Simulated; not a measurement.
**Nb3Te8Mo: from a guess to a relaxed structure**

Aim: relax a trial structure of Nb3Te8Mo and see where it ends.

Method: DFT PBE, scalar-relativistic, plane waves, PAW.

## (1) Starting point

It takes space group P-6m2 (No. 187, hexagonal). Conventional cell: a = 3.681 Å, b = 3.681 Å, c = 29.239 Å, α = 90.00°, β = 90.00°, γ = 120.00°. Around Nb (site symmetry -6m2) lie 6 Te at 2.84 Å. Around Nb (site symmetry 3m) lie 6 Te at 2.84 Å. Around Te (site symmetry 3m) lie 3 Nb at 2.84 Å. Te (site symmetry 3m) is surrounded by 3 Mo at 2.84 Å. Around Mo (site symmetry -6m2) lie 6 Te at 2.84 Å.

Coordinates:

```
CELL_PARAMETERS angstrom
3.68081 0.00000 0.00000
-1.84040 3.18767 0.00000
0.00000 0.00000 29.23891
ATOMIC_POSITIONS crystal
Nb 0.33333 0.66667 0.00000
Nb 0.66667 0.33333 0.25000
Nb 0.66667 0.33333 0.75000
Te 0.33333 0.66667 0.18550
Te 0.33333 0.66667 0.68550
Te 0.66667 0.33333 0.93550
Te 0.66667 0.33333 0.43550
Te 0.33333 0.66667 0.31450
Te 0.33333 0.66667 0.81450
Te 0.66667 0.33333 0.06450
Te 0.66667 0.33333 0.56450
Mo 0.33333 0.66667 0.50000
```

The start is an ordering of an alloy on its end members' structure types: elements ordered on the sites of the Te2Mo type, Nb/Mo on Mo (P-6m2, No. 187).

## (2) Probe: one point on a coarse mesh

The input, input.yaml:

```yaml
crystal:
  lattice:
    - [3.68080991, 0.0, 0.0]
    - [-1.84040495, 3.18767489, 0.0]
    - [0.0, 0.0, 29.23891221]
  atoms:
    - { symbol: Nb, position: [0.33333333, 0.66666667, 0.0] }
    - { symbol: Nb, position: [0.66666667, 0.33333333, 0.25] }
    - { symbol: Nb, position: [0.66666667, 0.33333333, 0.75] }
    - { symbol: Te, position: [0.33333333, 0.66666667, 0.1855] }
    - { symbol: Te, position: [0.33333333, 0.66666667, 0.6855] }
    - { symbol: Te, position: [0.66666667, 0.33333333, 0.9355] }
    - { symbol: Te, position: [0.66666667, 0.33333333, 0.4355] }
    - { symbol: Te, position: [0.33333333, 0.66666667, 0.3145] }
    - { symbol: Te, position: [0.33333333, 0.66666667, 0.8145] }
    - { symbol: Te, position: [0.66666667, 0.33333333, 0.0645] }
    - { symbol: Te, position: [0.66666667, 0.33333333, 0.5645] }
    - { symbol: Mo, position: [0.33333333, 0.66666667, 0.5] }
basis:
  ecutwfc: 420
kpoints:
  mp_grid: { grid: [6, 6, 1] }
hamiltonian:
  xc: pbe
scf:
  occupations: { method: gaussian, width: 0.1 }
  lower_state_search: "off"
output:
  forces: true
  stress: true
  eigenvalues: true
```

Launch:

```bash
$ dft run input.yaml --threads 4 --pin off --max-ram 8192MiB --backend cpu --events-out ev --progress --plain --runs-dir out
```

Log, shortened:

```text
Warning: RAYON_NUM_THREADS=4 ignored (pool sized by the plan → 4); use --threads N
[...]
Pseudopotentials: kind: paw
Pseudopotential: Nb, paw, valence charge 13, recommended cutoff 420 eV (normal), Nb.paw
Pseudopotential: Te, paw, valence charge 16, recommended cutoff 420 eV (normal), Te.paw
Pseudopotential: Mo, paw, valence charge 14, recommended cutoff 420 eV (normal), Mo.paw
Functional definition: PBE
[...]
Crystal: 12 atoms, lattice volume = 343.067 Å³
Basis set: ecut = 420 eV, 6697 PW (Γ), exchange–correlation on 50×50×400 points (8 copies of the dense FFT grid, shifted against one another)
Bands: 109, of which v1, the nominal top of the filled ones, is band 91 counted from 1 (90 counted from 0)
Symmetry: 12 space group operations
Space group: P-6m2 (ITA 187), of the structure as read, at distance tolerance 7.0e-5 Å
k-points: 7 of 36 (time reversal used)
[...]
SCF iter   1: F=—  HF=-74457.016413 eV  |F-HF|=—  |Δ(HF+E_count)|=         —  Δρ=5.03e-3  dr2=3.16e-1  ethr=1.77e-3  ⟨swp⟩=6.4  Hψ=2837  notcnv=0
[...]
SCF iter  10: F=-74457.013988 eV  HF=-74457.013988 eV  |F-HF|=7.00e-9  |Δ(HF+E_count)|=   1.22e-8  Δρ=1.13e-6  dr2=1.15e-8  ethr=5.52e-11  ⟨swp⟩=11.3  Hψ=3138  notcnv=0
[...]
SCF converged after 10 iterations
Free energy (F): -74457.013988 eV
[...]
E sigma→0 (E₀):  -74456.989260 eV
Entropy (-TS):   -0.049455 eV (-4.121 meV/atom)
Fermi energy:    10.273181 eV
[...]
--- Forces (eV/Å), atoms counted from 1 ---
  atom   1  Nb    -0.00000000     0.00000000    -0.00000000
  atom   2  Nb     0.00000000    -0.00000000    -0.04540709
  atom   3  Nb     0.00000000    -0.00000000     0.04540709
  atom   4  Te     0.00000000    -0.00000000     0.49085279
  atom   5  Te     0.00000000    -0.00000000     0.44560702
  atom   6  Te    -0.00000000     0.00000000     0.46515385
  atom   7  Te    -0.00000000     0.00000000     1.34801802
  atom   8  Te     0.00000000    -0.00000000    -0.44560702
[...]
--- Stress (GPa, compression-positive) ---
       -2.348799      -0.000000      -0.000000
       -0.000000      -2.348799       0.000000
       -0.000000       0.000000      -4.527500
  P = ⅓ Tr σ = -3.0750 GPa (-30.750 kbar)
--- Band table (eV; the first three rows and the last of 7) ---
[...]
```

Wall time 14 s (4 threads of Intel Xeon at 2.50GHz (Skylake/Cascade Lake), shared host); peak memory 1.1 GiB.

The probe gives pressure -3.1 GPa, largest force 1.35 eV/Å, gap on this mesh none (metal). A guess like this is first relaxed loosely on the coarse mesh.

## (3) Coarse relaxation

input.yaml, as its differences from that of step 2:

```diff
@@ -31 +31,6 @@
   eigenvalues: true
+relax:
+  adjacent_minimum: "off"
+  f_tol: 0.04
+  max_steps: 70
+  cell: { stress_tol: 0.4 }
```

Launch:

```bash
$ dft run input.yaml --threads 4 --pin off --max-ram 8192MiB --backend cpu --events-out ev --progress --plain --runs-dir out
```

Log:

```text
Warning: RAYON_NUM_THREADS=4 ignored (pool sized by the plan → 4); use --threads N
Engine: dft, x86_64-unknown-linux-gnu
[... 5 set-up lines as earlier in the session ...]
  parameter kappa = 0.804
  parameter beta = 0.06672455060314922
  exchange = pbe_x(kappa = kappa, mu = beta*pi^2/3)
  correlation = pbe_c(beta = beta)
Crystal: 12 atoms, lattice volume = 343.067 Å³
Basis set: ecut = 420 eV, 6697 PW (Γ), exchange–correlation on 50×50×400 points (8 copies of the dense FFT grid, shifted against one another)
Bands: 109, of which v1, the nominal top of the filled ones, is band 91 counted from 1 (90 counted from 0)
[... 2 set-up lines as earlier in the session ...]
k-points: 7 of 36 (time reversal used)
Non-local potential: Nb, projectors of the file, l = 0: 3, l = 1: 2, l = 2: 2, l = 3: 1
Non-local potential: Te, projectors of the file, l = 0: 2, l = 1: 2, l = 2: 2, l = 3: 2
Non-local potential: Mo, projectors of the file, l = 0: 3, l = 1: 2, l = 2: 2, l = 3: 1
PAW form: soft (Blöchl's): semilocal exchange-correlation on the pseudo side does not see the compensation charge
PAW one-centre angular grid: Nb, 590 points (default); XC on 64 Gauss nodes
PAW one-centre angular grid: Te, 590 points (default); XC on 64 Gauss nodes
PAW one-centre angular grid: Mo, 590 points (default); XC on 64 Gauss nodes
Initial density: superposition of atomic densities (neutral atoms: chi_scale 0, normalization atom), corrected by the library's trained network
Initial wavefunctions: pseudopotential atomic-orbital guess
Functional: x = pbe(κ = 0.804, μ = 0.2195149727645171), c = pbe(β = 0.06672455060314922)
SCF iter   1: F=—  HF=-74457.016413 eV  |F-HF|=—  |Δ(HF+E_count)|=         —  Δρ=5.03e-3  dr2=3.16e-1  ethr=1.77e-3  ⟨swp⟩=6.4  Hψ=2837  notcnv=0
preconditioner: auto → LDOS  [insulator: Δε(μ)=0.127 eV  Ē_g=6.641 eV  σ=0.100 eV  W_gap=0.62  n_scr=100 (ndim 8)  ℏωp=16.7 eV  f_vac=0.034  D(μ)=9.06/eV (n_scr^D=74)  ε∞_Penn≈7.3  β→1.0]
SCF iter   2: F=—  HF=-74457.027806 eV  |F-HF|=—  |Δ(HF+E_count)|=   1.14e-2  Δρ=3.96e-3  dr2=4.00e-1  ethr=1.75e-4  ⟨swp⟩=2.0  Hψ=1026  notcnv=0  defer=16
SCF iter   3: F=—  HF=-74457.021830 eV  |F-HF|=—  |Δ(HF+E_count)|=   5.98e-3  Δρ=2.68e-3  dr2=1.01e-1  ethr=1.75e-4  ⟨swp⟩=2.0  Hψ=903  notcnv=0  defer=16
SCF iter   4: F=—  HF=-74457.014728 eV  |F-HF|=—  |Δ(HF+E_count)|=   7.10e-3  Δρ=5.68e-4  dr2=1.07e-2  ethr=5.58e-5  ⟨swp⟩=2.0  Hψ=899  notcnv=0  defer=7
SCF iter   5: F=—  HF=-74457.014119 eV  |F-HF|=—  |Δ(HF+E_count)|=   6.09e-4  Δρ=3.46e-4  dr2=1.95e-3  ethr=5.94e-6  ⟨swp⟩=2.0  Hψ=836  notcnv=0  defer=7
SCF iter   6: F=—  HF=-74457.014052 eV  |F-HF|=—  |Δ(HF+E_count)|=   6.69e-5  Δρ=1.22e-4  dr2=1.19e-4  ethr=1.08e-6  ⟨swp⟩=2.0  Hψ=825  notcnv=0  defer=7
SCF iter   7: F=—  HF=-74457.014057 eV  |F-HF|=—  |Δ(HF+E_count)|=   5.07e-6  Δρ=3.79e-5  dr2=4.47e-5  ethr=6.57e-8  ⟨swp⟩=2.0  Hψ=1278  notcnv=0  defer=7
SCF iter   8: F=—  HF=-74457.013988 eV  |F-HF|=—  |Δ(HF+E_count)|=   6.93e-5  Δρ=1.63e-5  dr2=2.97e-6  ethr=2.47e-8  ⟨swp⟩=1.0  Hψ=742  notcnv=0  defer=8
SCF iter   9: F=—  HF=-74457.013988 eV  |F-HF|=—  |Δ(HF+E_count)|=   9.94e-8  Δρ=3.34e-6  dr2=1.92e-7  ethr=1.64e-9  ⟨swp⟩=2.0  Hψ=1175  notcnv=0  defer=8
SCF iter  10: F=-74457.013988 eV  HF=-74457.013988 eV  |F-HF|=6.17e-9  |Δ(HF+E_count)|=   1.17e-8  Δρ=1.12e-6  dr2=1.08e-8  ethr=5.52e-11  ⟨swp⟩=10.1  Hψ=2680  notcnv=0
SCF 1 converged in 10 iterations: F = -74457.013988 eV  dr2 = 1.08e-8
relax step   1: F+E_penalty+E_count = -74457.01398765 eV  Δ(F+E_penalty+E_count) = +0.000e0 eV  max|allowed force component| = 1.348e0 eV/Å  Δτ_max = 0.0000 Å  P = -3.075 GPa  Ω = 343.067 Å³  (10 SCF iters, dr2 threshold 1.00e-7 eV, accepted)
[... 15 lines left out ...]
relax step   2: F+E_penalty+E_count = -74457.00081200 eV  Δ(F+E_penalty+E_count) = +1.318e-2 eV  max|allowed force component| = 1.652e0 eV/Å  Δτ_max = 0.1948 Å  P = +3.475 GPa  Ω = 332.673 Å³  energy of the carried Pulay correction = +1.632e-3 eV  (9 SCF iters, dr2 threshold 1.20e-6 eV, rejected (line search))
[... 16 lines left out ...]
relax step   3: F+E_penalty+E_count = -74457.25209803 eV  Δ(F+E_penalty+E_count) = -2.381e-1 eV  max|allowed force component| = 2.277e-1 eV/Å  Δτ_max = 0.0870 Å  P = -0.108 GPa  Ω = 336.158 Å³  energy of the carried Pulay correction = +1.079e-3 eV  (10 SCF iters, accepted)
[... 11 lines left out ...]
relax step   4: F+E_penalty+E_count = -74457.25388949 eV  Δ(F+E_penalty+E_count) = -1.791e-3 eV  max|allowed force component| = 1.932e-1 eV/Å  Δτ_max = 0.0145 Å  P = -0.069 GPa  Ω = 336.765 Å³  energy of the carried Pulay correction = +9.837e-4 eV  (6 SCF iters, dr2 threshold 1.20e-6 eV, accepted)
[... 12 lines left out ...]
relax step   5: F+E_penalty+E_count = -74457.25767722 eV  Δ(F+E_penalty+E_count) = -3.788e-3 eV  max|allowed force component| = 2.695e-2 eV/Å  Δτ_max = 0.0303 Å  P = -0.060 GPa  Ω = 340.910 Å³  energy of the carried Pulay correction = +3.346e-4 eV  (7 SCF iters, dr2 threshold 1.20e-6 eV, accepted)
[... 9 lines left out ...]
relax step   6: F+E_penalty+E_count = -74457.25741133 eV  Δ(F+E_penalty+E_count) = +2.659e-4 eV  max|allowed force component| = 2.696e-2 eV/Å  Δτ_max = 0.0000 Å  P = -0.060 GPa  Ω = 340.910 Å³  stress off target by 1.27e-1 GPa  SCF on the basis re-selected at this cell (its energy is not comparable with the rows above)  (5 SCF iters)
basis re-selected at this cell: Δ(F+E_penalty+E_count) = +2.659e-4 eV, ΔP = +0.000 GPa vs the last step (what re-selecting the basis moved, of the pressure what is left beyond the Pulay correction that the steps carried, after the strain that the cell walked since its last selection, with what the two solves' SCF thresholds leave and, on support functions, any second-order correction that the steps lacked; it is no measure of the basis error at this ecutwfc). This SCF's stress stands 1.27e-1 GPa from its target on what of the cell is left free (relax.cell.stress_tol is 4.00e-1 GPa) and its largest allowed force component is 2.70e-2 eV/Å (relax.f_tol is 4.00e-2 eV/Å): within both
SCF converged after 5 iterations
Free energy (F): -74457.257411 eV
Harris-Foulkes:  -74457.257411 eV  (|F-HF|=6.96e-8)
Internal energy: -74457.209962 eV  (E = F + TS)
E sigma→0 (E₀):  -74457.233687 eV
Entropy (-TS):   -0.047449 eV (-3.954 meV/atom)
Fermi energy:    10.362855 eV
--- Per-component energies (eV) ---
  E_band       = -2549.500813
  E_kinetic    = 3064.167244
  E_local      = -15805.591065  (includes V_loc(G=0)·N_el)
  E_nonlocal   = -1976.919441
  E_hartree    = 8688.434998
  E_xc         = -1702.360139
  E_vxc        = -1698.453724  (∫ρ·V_xc dr)
  E_paw        = -49722.900871  (= ΣΔE_a)
  E_vpaw       = -3509.572706  (= ΣTr[D̂ρ^β])
  E_aug_tail   = -0.001285  (compensation charges beyond the density's cutoff)
  E_ewald      = -17002.039404
  E_smearing   = -0.047449  (= −TS)
  E_closure    = -0.000000  (closes the sum)
  Σ components = -74457.257411   (vs F -74457.257411, Δ=0.00e0)
--- Forces (eV/Å), atoms counted from 1 ---
  atom   1  Nb    -0.00000000     0.00000000    -0.00000000
  atom   2  Nb     0.00000000    -0.00000000     0.02639629
  atom   3  Nb     0.00000000     0.00000000    -0.02639629
  atom   4  Te     0.00000000    -0.00000000    -0.01982710
  atom   5  Te     0.00000000    -0.00000000     0.00878505
  atom   6  Te    -0.00000000     0.00000000    -0.02695802
  atom   7  Te    -0.00000000     0.00000000    -0.00109002
  atom   8  Te     0.00000000    -0.00000000    -0.00878505
  atom   9  Te     0.00000000    -0.00000000     0.01982710
  atom  10  Te    -0.00000000     0.00000000     0.02695802
  atom  11  Te    -0.00000000     0.00000000     0.00109002
  atom  12  Mo     0.00000000    -0.00000000     0.00000000
  max |Σ_I F_I| component: 1.39e-17 eV/Å
--- Stress (GPa, compression-positive) ---
       -0.127164       0.000000       0.000000
        0.000000      -0.127164       0.000000
        0.000000       0.000000       0.074256
  P = ⅓ Tr σ = -0.0600 GPa (-0.600 kbar)
--- Band table (eV; the first three rows and the last of 7) ---
  k-point 0: bands = ["-50.6024", "-44.6000", "-44.6000", "-44.5865", "-26.3174", "-26.3174", "-26.3060", "-26.3060", "-26.2588", "-26.2588", "-26.2483", "-26.2483", "-26.2368", "-26.2262", "-25.9424", "-25.9424", "-25.9424", "-25.9424", "-25.9320", "-25.9320", "-25.9304", "-25.9304", "-25.9304", "-25.9304", "-25.9295", "-25.9295", "-25.8988", "-25.8988", "-25.8988", "-25.8988", "-25.8887", "-25.8887", "-25.8853", "-25.8853", "-25.8847", "-25.8847", "-25.8847", "-25.8847", "-25.8840", "-25.8840", "-25.8750", "-25.8684", "-25.8682", "-25.8682", "-24.6954", "-24.6395", "-24.6395", "-20.6589", "-20.6589", "-20.6436", "-20.6293", "-20.6293", "-20.6293", "-20.6293", "-20.6177", "-20.6177", "-2.1354", "-1.7993", "-1.7499", "-1.6595", "-1.1592", "-0.9384", "-0.8595", "-0.7442", "5.1957", "5.5512", "5.6761", "6.1684", "7.9574", "8.3528", "8.3528", "8.7947", "8.8413", "9.0748", "9.0748", "9.0777", "9.0777", "9.0859", "9.0859", "9.1347", "9.1347", "9.9144", "9.9144", "9.9236", "9.9236", "9.9399", "9.9399", "9.9808", "9.9990", "10.5525", "10.8180", "10.9666", "12.9014", "12.9014", "13.1755", "13.1755", "13.3048", "13.3048", "13.3258", "13.3258", "13.3476", "13.3476", "13.5220", "13.5220", "13.5731", "13.5731", "13.6333", "13.6333", "15.3755"]
[... 3 lines left out ...]
--- Relaxed structure (5 steps of the walk, 4 accepted, 1 SCFs on fresh bases) ---
  F+E_penalty+E_count = -74457.25741133 eV   max|allowed force component| = 2.696e-2 eV/Å   (the final SCF, on the basis selected at the relaxed cell)
  cell:  # Å, volume = 340.9104 Å³
    - [3.66170549544805, -2.8717683595882093e-9, 7.353501414527013e-20]
    - [-1.8308527452370007, 3.1711299816709797, -3.676750702267106e-20]
    - [5.841333497359031e-19, 1.756287194495967e-31, 29.35910177003214]
  atoms:
    - { symbol: Nb, position: [0.3333333333333334, 0.6666666666666665, 4.202490343433458e-20] }
    - { symbol: Nb, position: [0.6666666666666666, 0.3333333333333332, 0.25026576729453104] }
    - { symbol: Nb, position: [0.6666666666666666, 0.3333333333333332, 0.7497342327054689] }
    - { symbol: Te, position: [0.3333333333333334, 0.6666666666666665, 0.1873405236561245] }
    - { symbol: Te, position: [0.3333333333333334, 0.6666666666666665, 0.6865240430221272] }
    - { symbol: Te, position: [0.6666666666666666, 0.3333333333333332, 0.9369815126444835] }
    - { symbol: Te, position: [0.6666666666666666, 0.3333333333333332, 0.43970381123925695] }
    - { symbol: Te, position: [0.3333333333333334, 0.6666666666666665, 0.31347595697787284] }
    - { symbol: Te, position: [0.3333333333333334, 0.6666666666666665, 0.8126594763438754] }
    - { symbol: Te, position: [0.6666666666666666, 0.3333333333333332, 0.0630184873555164] }
    - { symbol: Te, position: [0.6666666666666666, 0.3333333333333332, 0.5602961887607428] }
    - { symbol: Mo, position: [0.3333333333333334, 0.6666666666666665, 0.49999999999999994] }
```

It took 87 s on 4 threads of Intel Xeon at 2.50GHz (Skylake/Cascade Lake), shared host; peak memory 1.2 GiB.

Relaxation path:

```csv
step,E - E(step 1) (eV/cell),largest force component (eV/Å),pressure (GPa),volume (Å³)
1,0.0000,1.3480,-3.08,343.07
2,0.0132,1.6522,3.48,332.67
3,-0.2381,0.2277,-0.11,336.16
4,-0.2399,0.1932,-0.07,336.76
5,-0.2437,0.0270,-0.06,340.91
6,-0.2434,0.0270,-0.06,340.91
```

Step 1 is the start. Step 6 repeats the geometry before it on a plane-wave basis chosen anew for that cell, so its energy need not be comparable with the rows above. Step 2 was tried and not accepted.

|  | before | after | change |
| --- | --- | --- | --- |
| a (Å) | 3.681 | 3.662 | -0.5 % |
| b (Å) | 3.681 | 3.662 | -0.5 % |
| c (Å) | 29.239 | 29.359 | +0.4 % |
| volume (Å³/atom) | 28.59 | 28.41 | -0.6 % |
| shortest distance (Å) | 2.841 | 2.757 | -3.0 % |
| space group (0.01 Å) | P-6m2 | P-6m2 | same |

The run keeps the 12 symmetry operations of the start, so it could not have lowered the symmetry.

## (4) Spin check on a coarse mesh

The input, input.yaml:

```yaml
crystal:
  lattice:
    - [3.6617054954, 0.0, 0.0]
    - [-1.8308527477, 3.1711299802, 0.0]
    - [0.0, 0.0, 29.35910177]
  atoms:
    - { symbol: Nb, position: [0.3333333333, 0.6666666667, 0.0], spin: 1.0 }
    - { symbol: Nb, position: [0.6666666667, 0.3333333333, 0.2502657673], spin: 1.0 }
    - { symbol: Nb, position: [0.6666666667, 0.3333333333, 0.7497342327], spin: 1.0 }
    - { symbol: Te, position: [0.3333333333, 0.6666666667, 0.1873405237] }
    - { symbol: Te, position: [0.3333333333, 0.6666666667, 0.686524043] }
    - { symbol: Te, position: [0.6666666667, 0.3333333333, 0.9369815126] }
    - { symbol: Te, position: [0.6666666667, 0.3333333333, 0.4397038112] }
    - { symbol: Te, position: [0.3333333333, 0.6666666667, 0.313475957] }
    - { symbol: Te, position: [0.3333333333, 0.6666666667, 0.8126594763] }
    - { symbol: Te, position: [0.6666666667, 0.3333333333, 0.0630184874] }
    - { symbol: Te, position: [0.6666666667, 0.3333333333, 0.5602961888] }
    - { symbol: Mo, position: [0.3333333333, 0.6666666667, 0.5], spin: 1.0 }
basis:
  ecutwfc: 420
kpoints:
  mp_grid: { grid: [6, 6, 1] }
hamiltonian:
  xc: pbe
scf:
  occupations: { method: gaussian, width: 0.1 }
  lower_state_search: "off"
output:
  forces: true
  stress: true
  eigenvalues: true
  populations: true
magnetization:
  spin_polarized: true
```

Launch:

```bash
$ dft run input.yaml --threads 4 --pin off --max-ram 8192MiB --backend cpu --events-out ev --progress --plain --runs-dir out
```

Log, shortened:

```text
[...]
SCF converged after 33 iterations
Magnetization: -0.0008 μB (90.4996 up, 90.5004 down)
Absolute magnetization: 0.0009 μB (∫|ρ↑−ρ↓|, with the PAW one-centre terms)
Spin contamination: 0.0000 ħ² per cell (⟨S²⟩ above its minimum at these occupations)
[...]
Free energy (F): -74457.257411 eV
[...]
E sigma→0 (E₀):  -74457.233687 eV
Entropy (-TS):   -0.047449 eV (-3.954 meV/atom)
Fermi energy:    10.362859 eV
[...]
--- Forces (eV/Å), atoms counted from 1 ---
  atom   1  Nb     0.00000000     0.00000000    -0.00000000
  atom   2  Nb    -0.00000000    -0.00000000     0.02636745
  atom   3  Nb     0.00000000    -0.00000000    -0.02636745
  atom   4  Te    -0.00000000    -0.00000000    -0.01983561
  atom   5  Te     0.00000000    -0.00000000     0.00878621
  atom   6  Te    -0.00000000     0.00000000    -0.02694230
  atom   7  Te     0.00000000     0.00000000    -0.00110015
  atom   8  Te     0.00000000    -0.00000000    -0.00878621
[...]
--- Stress (GPa, compression-positive) ---
       -0.127178      -0.000000      -0.000000
        0.000000      -0.127178      -0.000000
       -0.000000      -0.000000       0.074258
  P = ⅓ Tr σ = -0.0600 GPa (-0.600 kbar)
--- Band table (eV; the first three rows and the last of 14) ---
[...]
--- Löwdin populations: 12 sites ---
  site symbol       q [e]    m [muB]
     0     Nb     12.9375    -0.0002
     1     Nb     12.9351    -0.0003
     2     Nb     12.9351    -0.0003
     3     Te     15.9396     0.0000
     4     Te     15.9551    -0.0000
     5     Te     15.9417     0.0000
     6     Te     15.8938    -0.0000
     7     Te     15.9551    -0.0000
     8     Te     15.9396     0.0000
     9     Te     15.9417     0.0000
    10     Te     15.8938    -0.0000
    11     Mo     14.0021    -0.0000
  spilling = 0.004033 (of n_electrons = 181.000000)
```

Wall time 69 s (4 threads of Intel Xeon at 2.50GHz (Skylake/Cascade Lake), shared host); peak memory 1.3 GiB.

Per atom:

```
atom  Löwdin electrons
 Nb1             12.94
 Nb2             12.94
 Nb3             12.94
 Te4             15.94
 Te5             15.96
 Te6             15.94
 Te7             15.89
 Te8             15.96
 Te9             15.94
Te10             15.94
Te11             15.89
Mo12             14.00
```

The Löwdin counts miss 0.73 of the 181 electrons, which the atomic orbitals do not span, so they are no charges.

The same cell is solved with trial moments on Mo and Nb. The largest site moment that stays is 0.00 μB and the cell's total 0.00 μB. The workflow keeps spin only above 0.25 μB on a site, so the next run goes without spin.

(Part 1 of 2 ends here.)
